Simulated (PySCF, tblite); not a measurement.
# GeI2: diradical character, part 2 of 3

tblite 0.8.0 and PySCF 2.14.0. Atoms count from 0.

### 9 Diradical character: TPSSh/def2-SVP, other SCF options, geometry of multiplicity 3

The job: settings as JSON, then the geometry in Å.

```
{"job": {"kind": "bs", "xc": "TPSSh", "basis": "def2-SVP", "rks": true, "grid": 2, "scf": {"level_shift": 0.3, "max_cycle": 89}}, "charge": 0, "high_spin_multiplicity": 3}
Ge     0.010796     0.830839    -0.004994
I     -2.193832    -0.409575    -0.023784
I      2.206098    -0.426240     0.003672
```

Level: TPSSh/def2-SVP high-spin, broken-symmetry and restricted single points, gas phase.

The program printed:

```text
high-spin state, multiplicity 3
final grid: 41128 points
cycle   1  E = -2669.5025966736  dE = -6.038e+01  |g| = 2.690e+00  |ddm| = 7.929e+00
cycle   2  E = -2670.4615230753  dE = -9.589e-01  |g| = 1.835e+00  |ddm| = 5.731e+00
cycle   3  E = -2671.8709281747  dE = -1.409e+00  |g| = 3.783e-01  |ddm| = 1.803e+00
cycle   4  E = -2671.9265486376  dE = -5.562e-02  |g| = 1.590e-01  |ddm| = 4.760e-01
cycle   5  E = -2671.9355908863  dE = -9.042e-03  |g| = 4.027e-02  |ddm| = 1.509e-01
cycle   6  E = -2671.9380488456  dE = -2.458e-03  |g| = 1.948e-02  |ddm| = 7.986e-02
cycle   7  E = -2671.9391203591  dE = -1.072e-03  |g| = 1.173e-02  |ddm| = 5.829e-02
cycle   8  E = -2671.9396463559  dE = -5.260e-04  |g| = 8.335e-03  |ddm| = 3.854e-02
cycle   9  E = -2671.9399385771  dE = -2.922e-04  |g| = 6.146e-03  |ddm| = 2.762e-02
cycle  10  E = -2671.9401215148  dE = -1.829e-04  |g| = 4.773e-03  |ddm| = 2.436e-02
cycle  11  E = -2671.9402287964  dE = -1.073e-04  |g| = 3.995e-03  |ddm| = 1.920e-02
cycle  12  E = -2671.9402948744  dE = -6.608e-05  |g| = 3.065e-03  |ddm| = 1.451e-02
cycle  13  E = -2671.9403330625  dE = -3.819e-05  |g| = 2.902e-03  |ddm| = 1.192e-02
cycle  14  E = -2671.9403569385  dE = -2.388e-05  |g| = 2.295e-03  |ddm| = 9.010e-03
cycle  15  E = -2671.9403713080  dE = -1.437e-05  |g| = 1.850e-03  |ddm| = 6.797e-03
cycle  16  E = -2671.9403800137  dE = -8.706e-06  |g| = 1.438e-03  |ddm| = 5.252e-03
cycle  17  E = -2671.9403851055  dE = -5.092e-06  |g| = 1.122e-03  |ddm| = 3.926e-03
cycle  18  E = -2671.9403880298  dE = -2.924e-06  |g| = 9.069e-04  |ddm| = 2.997e-03
cycle  19  E = -2671.9403897856  dE = -1.756e-06  |g| = 7.123e-04  |ddm| = 2.280e-03
cycle  20  E = -2671.9403908187  dE = -1.033e-06  |g| = 5.539e-04  |ddm| = 1.724e-03
cycle  21  E = -2671.9403914192  dE = -6.005e-07  |g| = 4.296e-04  |ddm| = 1.312e-03
cycle  22  E = -2671.9403917706  dE = -3.514e-07  |g| = 3.282e-04  |ddm| = 9.940e-04
cycle  23  E = -2671.9403919753  dE = -2.047e-07  |g| = 2.507e-04  |ddm| = 7.539e-04
cycle  24  E = -2671.9403920916  dE = -1.163e-07  |g| = 1.908e-04  |ddm| = 5.676e-04
cycle  25  E = -2671.9403921586  dE = -6.696e-08  |g| = 1.469e-04  |ddm| = 4.265e-04
cycle  26  E = -2671.9403921976  dE = -3.907e-08  |g| = 1.110e-04  |ddm| = 3.247e-04
cycle  27  E = -2671.9403922199  dE = -2.228e-08  |g| = 8.499e-05  |ddm| = 2.446e-04
cycle  28  E = -2671.9403922328  dE = -1.294e-08  |g| = 6.494e-05  |ddm| = 1.853e-04
cycle  29  E = -2671.9403922403  dE = -7.504e-09  |g| = 4.957e-05  |ddm| = 1.411e-04
level shift removed, Fock matrix diagonalised once more
converged SCF energy = -2671.9403922403

broken-symmetry state, M_S = 0, start: spins of the second site flipped
final grid: 41128 points
cycle   1  E = -2671.9550816152  dE = -2.668e-02  |g| = 6.275e-02  |ddm| = 2.920e-01
cycle   2  E = -2671.9712863359  dE = -1.620e-02  |g| = 4.851e-02  |ddm| = 2.258e-01
cycle   3  E = -2671.9815203717  dE = -1.023e-02  |g| = 4.312e-02  |ddm| = 1.794e-01
cycle   4  E = -2671.9887545733  dE = -7.234e-03  |g| = 3.124e-02  |ddm| = 1.584e-01
cycle   5  E = -2671.9934621377  dE = -4.708e-03  |g| = 2.545e-02  |ddm| = 1.298e-01
cycle   6  E = -2671.9968386425  dE = -3.377e-03  |g| = 1.998e-02  |ddm| = 1.145e-01
cycle   7  E = -2671.9993522061  dE = -2.514e-03  |g| = 1.905e-02  |ddm| = 1.167e-01
cycle   8  E = -2672.0008403845  dE = -1.488e-03  |g| = 1.767e-02  |ddm| = 8.261e-02
cycle   9  E = -2672.0019278390  dE = -1.087e-03  |g| = 1.427e-02  |ddm| = 7.179e-02
cycle  10  E = -2672.0027315194  dE = -8.037e-04  |g| = 1.063e-02  |ddm| = 6.746e-02
cycle  11  E = -2672.0032443809  dE = -5.129e-04  |g| = 8.214e-03  |ddm| = 5.645e-02
cycle  12  E = -2672.0035446448  dE = -3.003e-04  |g| = 6.537e-03  |ddm| = 4.024e-02
cycle  13  E = -2672.0037501093  dE = -2.055e-04  |g| = 5.592e-03  |ddm| = 3.901e-02
cycle  14  E = -2672.0038734261  dE = -1.233e-04  |g| = 4.523e-03  |ddm| = 2.882e-02
cycle  15  E = -2672.0039470858  dE = -7.366e-05  |g| = 3.458e-03  |ddm| = 2.179e-02
cycle  16  E = -2672.0039889432  dE = -4.186e-05  |g| = 2.591e-03  |ddm| = 1.604e-02
cycle  17  E = -2672.0040121914  dE = -2.325e-05  |g| = 1.874e-03  |ddm| = 1.120e-02
cycle  18  E = -2672.0040246205  dE = -1.243e-05  |g| = 1.320e-03  |ddm| = 7.710e-03
cycle  19  E = -2672.0040313747  dE = -6.754e-06  |g| = 9.655e-04  |ddm| = 5.781e-03
cycle  20  E = -2672.0040352357  dE = -3.861e-06  |g| = 7.410e-04  |ddm| = 4.639e-03
cycle  21  E = -2672.0040374736  dE = -2.238e-06  |g| = 5.732e-04  |ddm| = 3.611e-03
cycle  22  E = -2672.0040387489  dE = -1.275e-06  |g| = 4.287e-04  |ddm| = 2.648e-03
cycle  23  E = -2672.0040394631  dE = -7.143e-07  |g| = 3.206e-04  |ddm| = 1.986e-03
cycle  24  E = -2672.0040398608  dE = -3.976e-07  |g| = 2.386e-04  |ddm| = 1.470e-03
cycle  25  E = -2672.0040400818  dE = -2.210e-07  |g| = 1.777e-04  |ddm| = 1.092e-03
cycle  26  E = -2672.0040402052  dE = -1.234e-07  |g| = 1.330e-04  |ddm| = 8.210e-04
cycle  27  E = -2672.0040402740  dE = -6.883e-08  |g| = 9.896e-05  |ddm| = 6.083e-04
cycle  28  E = -2672.0040403123  dE = -3.832e-08  |g| = 7.370e-05  |ddm| = 4.523e-04
cycle  29  E = -2672.0040403337  dE = -2.136e-08  |g| = 5.494e-05  |ddm| = 3.376e-04
cycle  30  E = -2672.0040403456  dE = -1.192e-08  |g| = 4.088e-05  |ddm| = 2.514e-04
cycle  31  E = -2672.0040403522  dE = -6.626e-09  |g| = 3.040e-05  |ddm| = 1.872e-04
level shift removed, Fock matrix diagonalised once more
converged SCF energy = -2672.0040403522

<S^2> high spin = 2.0059, broken symmetry = 0.0000
E(HS) - E(BS) = 13969.15 cm-1
J_noodleman = -13969.15 cm-1
J_unprojected = -6984.57 cm-1
J_yamaguchi = -6963.86 cm-1

restricted closed-shell singlet
final grid: 41128 points
cycle   1  E = -2672.0005424278  dE = -7.788e-03  |g| = 9.701e-02  |ddm| = 3.491e-01
cycle   2  E = -2672.0024726764  dE = -1.930e-03  |g| = 7.428e-02  |ddm| = 2.057e-01
cycle   3  E = -2672.0035952459  dE = -1.123e-03  |g| = 2.245e-02  |ddm| = 5.340e-02
cycle   4  E = -2672.0039159565  dE = -3.207e-04  |g| = 6.797e-03  |ddm| = 3.417e-02
cycle   5  E = -2672.0039866960  dE = -7.074e-05  |g| = 4.738e-03  |ddm| = 2.005e-02
cycle   6  E = -2672.0040170167  dE = -3.032e-05  |g| = 3.339e-03  |ddm| = 1.197e-02
cycle   7  E = -2672.0040298953  dE = -1.288e-05  |g| = 2.507e-03  |ddm| = 7.925e-03
cycle   8  E = -2672.0040358105  dE = -5.915e-06  |g| = 1.727e-03  |ddm| = 5.001e-03
cycle   9  E = -2672.0040384456  dE = -2.635e-06  |g| = 1.124e-03  |ddm| = 3.294e-03
cycle  10  E = -2672.0040395379  dE = -1.092e-06  |g| = 7.514e-04  |ddm| = 2.143e-03
cycle  11  E = -2672.0040400070  dE = -4.691e-07  |g| = 5.015e-04  |ddm| = 1.387e-03
cycle  12  E = -2672.0040402087  dE = -2.017e-07  |g| = 3.325e-04  |ddm| = 9.038e-04
cycle  13  E = -2672.0040402957  dE = -8.694e-08  |g| = 2.195e-04  |ddm| = 5.923e-04
cycle  14  E = -2672.0040403327  dE = -3.703e-08  |g| = 1.452e-04  |ddm| = 3.864e-04
cycle  15  E = -2672.0040403487  dE = -1.597e-08  |g| = 9.620e-05  |ddm| = 2.526e-04
cycle  16  E = -2672.0040403556  dE = -6.897e-09  |g| = 6.323e-05  |ddm| = 1.653e-04
level shift removed, Fock matrix diagonalised once more
converged SCF energy = -2672.0040403556
```

It took 29 s on 1 thread of Arm Neoverse V1, shared host.

The broken-symmetry state collapsed to a closed shell, so its J has no meaning.

In short:

| quantity | value |
| --- | --- |
| closed shell less high spin | -39.9 kcal/mol |

### 10 Diradical character: HF/def2-SVP, grid 4, geometry of multiplicity 3

The job: settings as JSON, then the geometry in Å.

```
{"job": {"kind": "bs", "xc": "HF", "basis": "def2-SVP", "rks": true, "grid": 4}, "charge": 0, "high_spin_multiplicity": 3}
Ge     0.010796     0.830839    -0.004994
I     -2.193832    -0.409575    -0.023784
I      2.206098    -0.426240     0.003672
```

Method: HF/def2-SVP high-spin, broken-symmetry and restricted single points, gas phase.

The program printed:

```text
high-spin state, multiplicity 3
final grid: 93368 points
cycle   1  E = -2666.4106298686  dE = -6.281e+01  |g| = 2.178e+00  |ddm| = 7.576e+00
cycle   2  E = -2667.5515254540  dE = -1.141e+00  |g| = 1.264e+00  |ddm| = 5.023e+00
cycle   3  E = -2668.3679141758  dE = -8.164e-01  |g| = 3.087e-01  |ddm| = 1.926e+00
cycle   4  E = -2668.4288869207  dE = -6.097e-02  |g| = 8.629e-02  |ddm| = 5.094e-01
cycle   5  E = -2668.4351742587  dE = -6.287e-03  |g| = 2.906e-02  |ddm| = 1.349e-01
cycle   6  E = -2668.4372334245  dE = -2.059e-03  |g| = 1.413e-02  |ddm| = 9.516e-02
cycle   7  E = -2668.4379015718  dE = -6.681e-04  |g| = 6.168e-03  |ddm| = 6.531e-02
cycle   8  E = -2668.4380567011  dE = -1.551e-04  |g| = 3.105e-03  |ddm| = 3.082e-02
cycle   9  E = -2668.4381063719  dE = -4.967e-05  |g| = 1.580e-03  |ddm| = 1.913e-02
cycle  10  E = -2668.4381205484  dE = -1.418e-05  |g| = 7.688e-04  |ddm| = 1.156e-02
cycle  11  E = -2668.4381237124  dE = -3.164e-06  |g| = 2.606e-04  |ddm| = 6.631e-03
cycle  12  E = -2668.4381239767  dE = -2.642e-07  |g| = 9.931e-05  |ddm| = 1.817e-03
cycle  13  E = -2668.4381240076  dE = -3.093e-08  |g| = 3.822e-05  |ddm| = 5.797e-04
cycle  14  E = -2668.4381240127  dE = -5.133e-09  |g| = 1.937e-05  |ddm| = 1.880e-04
converged SCF energy = -2668.4381240127

broken-symmetry state, M_S = 0, start: spins of the second site flipped
final grid: 93368 points
cycle   1  E = -2668.4522375509  dE = -3.628e-02  |g| = 5.819e-02  |ddm| = 3.814e-01
cycle   2  E = -2668.4649810861  dE = -1.274e-02  |g| = 3.617e-02  |ddm| = 2.205e-01
cycle   3  E = -2668.4723631127  dE = -7.382e-03  |g| = 2.397e-02  |ddm| = 2.104e-01
cycle   4  E = -2668.4751101777  dE = -2.747e-03  |g| = 1.610e-02  |ddm| = 1.317e-01
cycle   5  E = -2668.4770864158  dE = -1.976e-03  |g| = 8.876e-03  |ddm| = 1.505e-01
cycle   6  E = -2668.4778694464  dE = -7.830e-04  |g| = 5.140e-03  |ddm| = 1.117e-01
cycle   7  E = -2668.4782285897  dE = -3.591e-04  |g| = 2.606e-03  |ddm| = 9.775e-02
cycle   8  E = -2668.4783439024  dE = -1.153e-04  |g| = 1.154e-03  |ddm| = 6.515e-02
cycle   9  E = -2668.4783837421  dE = -3.984e-05  |g| = 5.484e-04  |ddm| = 4.854e-02
cycle  10  E = -2668.4783935555  dE = -9.813e-06  |g| = 2.790e-04  |ddm| = 2.566e-02
cycle  11  E = -2668.4783969925  dE = -3.437e-06  |g| = 1.266e-04  |ddm| = 1.905e-02
cycle  12  E = -2668.4783976469  dE = -6.544e-07  |g| = 6.009e-05  |ddm| = 8.620e-03
cycle  13  E = -2668.4783977904  dE = -1.436e-07  |g| = 2.651e-05  |ddm| = 4.442e-03
cycle  14  E = -2668.4783978149  dE = -2.450e-08  |g| = 9.946e-06  |ddm| = 2.216e-03
cycle  15  E = -2668.4783978162  dE = -1.222e-09  |g| = 3.899e-06  |ddm| = 4.577e-04
converged SCF energy = -2668.4783978162

<S^2> high spin = 2.0222, broken symmetry = 0.0564
E(HS) - E(BS) = 8839.08 cm-1
J_noodleman = -8839.08 cm-1
J_unprojected = -4419.54 cm-1
J_yamaguchi = -4496.55 cm-1

restricted closed-shell singlet
final grid: 93368 points
cycle   1  E = -2668.4766369072  dE = -7.408e-03  |g| = 4.951e-02  |ddm| = 2.884e-01
cycle   2  E = -2668.4778627246  dE = -1.226e-03  |g| = 2.563e-02  |ddm| = 1.128e-01
cycle   3  E = -2668.4781948047  dE = -3.321e-04  |g| = 1.008e-02  |ddm| = 4.357e-02
cycle   4  E = -2668.4783289171  dE = -1.341e-04  |g| = 3.852e-03  |ddm| = 3.547e-02
cycle   5  E = -2668.4783475503  dE = -1.863e-05  |g| = 1.016e-03  |ddm| = 1.575e-02
cycle   6  E = -2668.4783493776  dE = -1.827e-06  |g| = 3.020e-04  |ddm| = 5.844e-03
cycle   7  E = -2668.4783495424  dE = -1.648e-07  |g| = 1.087e-04  |ddm| = 1.897e-03
cycle   8  E = -2668.4783495621  dE = -1.969e-08  |g| = 1.797e-05  |ddm| = 7.867e-04
cycle   9  E = -2668.4783495625  dE = -4.547e-10  |g| = 3.156e-06  |ddm| = 1.170e-04
converged SCF energy = -2668.4783495625
```

Wall time 4.3 s (1 thread of Arm Neoverse V1, shared host).

J and the spin gap of this run are not to be taken as properties: the broken-symmetry state has ⟨S²⟩ 0.06 where antiparallel sites give about 1.0, so the electrons meant to stay apart are largely paired.

From this job:

| quantity | value |
| --- | --- |
| closed shell less high spin | -25.2 kcal/mol |

### 11 Diradical character: CASSCF and SC-NEVPT2/def2-SVP (2,2), geometry of multiplicity 1

The job: settings as JSON, then the geometry in Å.

```
{"job": {"kind": "cas", "basis": "def2-SVP", "active": "magnetic"}, "charge": 0, "high_spin_multiplicity": 3}
Ge     0.012022     1.072417    -0.003759
I     -1.983674    -0.530793    -0.023250
I      1.994714    -0.546600     0.001902
```

Method: CASSCF and SC-NEVPT2/def2-SVP spin states, gas phase.

The program printed:

```text
start orbitals: natural orbitals of the high-spin HF determinant (converged)
active space: 2 electrons in 2 orbitals, 40 closed; orbitals optimised for multiplicities 3 1
macro   0  E = -2668.4557003780  dE =  0.000e+00  |g| = 1.067e-01
macro   1  E = -2668.4579197936  dE = -2.219e-03  |g| = 4.372e-02
macro   2  E = -2668.4585332655  dE = -6.135e-04  |g| = 2.315e-02
macro   3  E = -2668.4586320901  dE = -9.882e-05  |g| = 1.096e-02
macro   4  E = -2668.4586539515  dE = -2.186e-05  |g| = 5.469e-03
macro   5  E = -2668.4586577594  dE = -3.808e-06  |g| = 2.090e-03
macro   6  E = -2668.4586586925  dE = -9.331e-07  |g| = 6.253e-04
macro   7  E = -2668.4586587914  dE = -9.887e-08  |g| = 2.066e-04
CASSCF converged, mean energy = -2668.4586587914
2S+1 = 3  root 0  E(CAS) = -2668.42410620  E(NEVPT2) = -2668.85153488  occupations 1.000 1.000
2S+1 = 1  root 0  E(CAS) = -2668.49321138  E(NEVPT2) = -2668.92657628  occupations 1.950 0.050
2S+1 = 1  root 1  E(CAS) = -2668.33417679  E(NEVPT2) = -2668.81005317  occupations 1.000 1.000
2S+1 = 1  root 2  E(CAS) = -2668.20598782  E(NEVPT2) = -2668.67604513  occupations 1.950 0.050
D(spin-spin) = -0.1609 cm-1, E/D = 0.148
```

Run time: 3.2 s. Hardware: 1 thread of Arm Neoverse V1, shared host.

From this job:

| quantity | value |
| --- | --- |
| low less high spin (NEVPT2) | -47.1 kcal/mol |
| diradical index y0 | 0.05 |

### 12 Diradical character: CASSCF and SC-NEVPT2/def2-SVP (4,4), geometry of multiplicity 1

The job: settings as JSON, then the geometry in Å.

```
{"job": {"kind": "cas", "basis": "def2-SVP", "active": "natural", "max": 4, "thr": 0.006, "orbitals": "average"}, "charge": 0, "high_spin_multiplicity": 3}
Ge     0.012022     1.072417    -0.003759
I     -1.983674    -0.530793    -0.023250
I      1.994714    -0.546600     0.001902
```

Method: CASSCF and SC-NEVPT2/def2-SVP spin states, gas phase.

The program printed:

```text
start orbitals: natural orbitals of the high-spin HF determinant (converged)
active space: 4 electrons in 4 orbitals, 39 closed; orbitals optimised for multiplicities 3 1
macro   0  E = -2668.4625051172  dE =  0.000e+00  |g| = 1.072e-01
macro   1  E = -2668.4649657692  dE = -2.461e-03  |g| = 3.953e-02
macro   2  E = -2668.4658802835  dE = -9.145e-04  |g| = 2.517e-02
macro   3  E = -2668.4666800244  dE = -7.997e-04  |g| = 2.779e-02
macro   4  E = -2668.4672462561  dE = -5.662e-04  |g| = 2.900e-02
macro   5  E = -2668.4676507044  dE = -4.044e-04  |g| = 1.853e-02
macro   6  E = -2668.4678236439  dE = -1.729e-04  |g| = 8.586e-03
macro   7  E = -2668.4678647151  dE = -4.107e-05  |g| = 5.173e-03
macro   8  E = -2668.4678944960  dE = -2.978e-05  |g| = 4.752e-03
macro   9  E = -2668.4679213727  dE = -2.688e-05  |g| = 4.867e-03
macro  10  E = -2668.4679376498  dE = -1.628e-05  |g| = 2.878e-03
macro  11  E = -2668.4679485302  dE = -1.088e-05  |g| = 1.742e-03
macro  12  E = -2668.4679550573  dE = -6.527e-06  |g| = 2.107e-03
macro  13  E = -2668.4679582776  dE = -3.220e-06  |g| = 1.456e-03
macro  14  E = -2668.4679592408  dE = -9.632e-07  |g| = 6.358e-04
macro  15  E = -2668.4679594801  dE = -2.394e-07  |g| = 2.525e-04
macro  16  E = -2668.4679596885  dE = -2.084e-07  |g| = 2.531e-04
macro  17  E = -2668.4679597848  dE = -9.627e-08  |g| = 2.757e-04
CASSCF converged, mean energy = -2668.4679597848
2S+1 = 3  root 0  E(CAS) = -2668.43225409  E(NEVPT2) = -2668.85441503  occupations 1.987 1.000 1.000 0.013
2S+1 = 3  root 1  E(CAS) = -2668.24606956  E(NEVPT2) = -2668.73457302  occupations 1.983 1.000 0.991 0.026
2S+1 = 1  root 0  E(CAS) = -2668.50366548  E(NEVPT2) = -2668.92879067  occupations 1.995 1.944 0.045 0.017
2S+1 = 1  root 1  E(CAS) = -2668.37169033  E(NEVPT2) = -2668.81733517  occupations 1.975 1.001 1.000 0.024
2S+1 = 1  root 2  E(CAS) = -2668.23020228  E(NEVPT2) = -2668.68459381  occupations 1.972 1.968 0.047 0.013
D(spin-spin) = -0.1386 cm-1, E/D = 0.210
```

Run time: 2.2 s. Hardware: 1 thread of Arm Neoverse V1, shared host.

In short:

| quantity | value |
| --- | --- |
| low less high spin (NEVPT2) | -46.7 kcal/mol |
| diradical index y0 | 0.04 |

### 13 Diradical character: HF/def2-SVP, geometry of multiplicity 1

The job: settings as JSON, then the geometry in Å.

```
{"job": {"kind": "bs", "xc": "HF", "basis": "def2-SVP", "rks": true, "grid": 1}, "charge": 0, "high_spin_multiplicity": 3}
Ge     0.012022     1.072417    -0.003759
I     -1.983674    -0.530793    -0.023250
I      1.994714    -0.546600     0.001902
```

With the program's defaults for keys left out, this is: HF/def2-SVP high-spin, broken-symmetry and restricted single points, gas phase.

The program printed:

```text
high-spin state, multiplicity 3
final grid: 41128 points
cycle   1  E = -2666.2927906501  dE = -6.276e+01  |g| = 2.199e+00  |ddm| = 7.574e+00
cycle   2  E = -2667.1053017951  dE = -8.125e-01  |g| = 1.450e+00  |ddm| = 5.186e+00
cycle   3  E = -2668.2835537221  dE = -1.178e+00  |g| = 4.186e-01  |ddm| = 2.429e+00
cycle   4  E = -2668.4188198413  dE = -1.353e-01  |g| = 1.045e-01  |ddm| = 7.357e-01
cycle   5  E = -2668.4286039607  dE = -9.784e-03  |g| = 3.626e-02  |ddm| = 1.921e-01
cycle   6  E = -2668.4308594552  dE = -2.255e-03  |g| = 1.509e-02  |ddm| = 1.018e-01
cycle   7  E = -2668.4314094783  dE = -5.500e-04  |g| = 5.852e-03  |ddm| = 5.796e-02
cycle   8  E = -2668.4315042056  dE = -9.473e-05  |g| = 2.793e-03  |ddm| = 2.340e-02
cycle   9  E = -2668.4315369038  dE = -3.270e-05  |g| = 1.541e-03  |ddm| = 1.523e-02
cycle  10  E = -2668.4315486166  dE = -1.171e-05  |g| = 8.725e-04  |ddm| = 9.143e-03
cycle  11  E = -2668.4315538334  dE = -5.217e-06  |g| = 3.428e-04  |ddm| = 7.823e-03
cycle  12  E = -2668.4315546098  dE = -7.764e-07  |g| = 1.071e-04  |ddm| = 3.370e-03
cycle  13  E = -2668.4315546642  dE = -5.443e-08  |g| = 3.789e-05  |ddm| = 8.965e-04
cycle  14  E = -2668.4315546680  dE = -3.796e-09  |g| = 1.827e-05  |ddm| = 1.482e-04
converged SCF energy = -2668.4315546680

broken-symmetry state, M_S = 0, start: spins of the second site flipped
final grid: 23472 points
cycle   1  E = -2668.4549595464  dE = -4.549e-02  |g| = 6.468e-02  |ddm| = 4.002e-01
cycle   2  E = -2668.4706615279  dE = -1.570e-02  |g| = 4.035e-02  |ddm| = 2.318e-01
cycle   3  E = -2668.4794866542  dE = -8.825e-03  |g| = 2.743e-02  |ddm| = 2.113e-01
cycle   4  E = -2668.4830674691  dE = -3.581e-03  |g| = 1.867e-02  |ddm| = 1.420e-01
cycle   5  E = -2668.4857067674  dE = -2.639e-03  |g| = 1.087e-02  |ddm| = 1.610e-01
cycle   6  E = -2668.4869414202  dE = -1.235e-03  |g| = 6.469e-03  |ddm| = 1.343e-01
cycle   7  E = -2668.4875728432  dE = -6.314e-04  |g| = 3.526e-03  |ddm| = 1.245e-01
cycle   8  E = -2668.4877934316  dE = -2.206e-04  |g| = 1.940e-03  |ddm| = 8.013e-02
cycle   9  E = -2668.4879112179  dE = -1.178e-04  |g| = 1.053e-03  |ddm| = 8.173e-02
cycle  10  E = -2668.4879422090  dE = -3.099e-05  |g| = 4.322e-04  |ddm| = 5.330e-02
cycle  11  E = -2668.4879453926  dE = -3.184e-06  |g| = 1.071e-04  |ddm| = 2.716e-02
cycle  12  E = -2668.4879455118  dE = -1.192e-07  |g| = 4.894e-05  |ddm| = 4.735e-03
cycle  13  E = -2668.4879455152  dE = -3.360e-09  |g| = 2.598e-05  |ddm| = 4.102e-04
converged SCF energy = -2668.4879455152

<S^2> high spin = 2.0245, broken symmetry = 0.0000
E(HS) - E(BS) = 12376.36 cm-1
J_noodleman = -12376.36 cm-1
J_unprojected = -6188.18 cm-1
J_yamaguchi = -6113.40 cm-1

restricted closed-shell singlet
final grid: 23472 points
cycle   1  E = -2668.4862896031  dE = -6.887e-03  |g| = 4.941e-02  |ddm| = 2.744e-01
cycle   2  E = -2668.4874726257  dE = -1.183e-03  |g| = 2.611e-02  |ddm| = 1.099e-01
cycle   3  E = -2668.4877999577  dE = -3.273e-04  |g| = 9.649e-03  |ddm| = 4.229e-02
cycle   4  E = -2668.4879265864  dE = -1.266e-04  |g| = 3.757e-03  |ddm| = 3.281e-02
cycle   5  E = -2668.4879441468  dE = -1.756e-05  |g| = 8.977e-04  |ddm| = 1.458e-02
cycle   6  E = -2668.4879454488  dE = -1.302e-06  |g| = 2.095e-04  |ddm| = 4.823e-03
cycle   7  E = -2668.4879455134  dE = -6.467e-08  |g| = 7.417e-05  |ddm| = 1.068e-03
cycle   8  E = -2668.4879455217  dE = -8.265e-09  |g| = 1.592e-05  |ddm| = 4.367e-04
converged SCF energy = -2668.4879455217
```

Run time: 2.4 s. Hardware: 1 thread of Arm Neoverse V1, shared host.

The broken-symmetry state collapsed to a closed shell, so its J has no meaning.

In short:

| quantity | value |
| --- | --- |
| closed shell less high spin | -35.4 kcal/mol |

(Continued in part 3 of 3.)
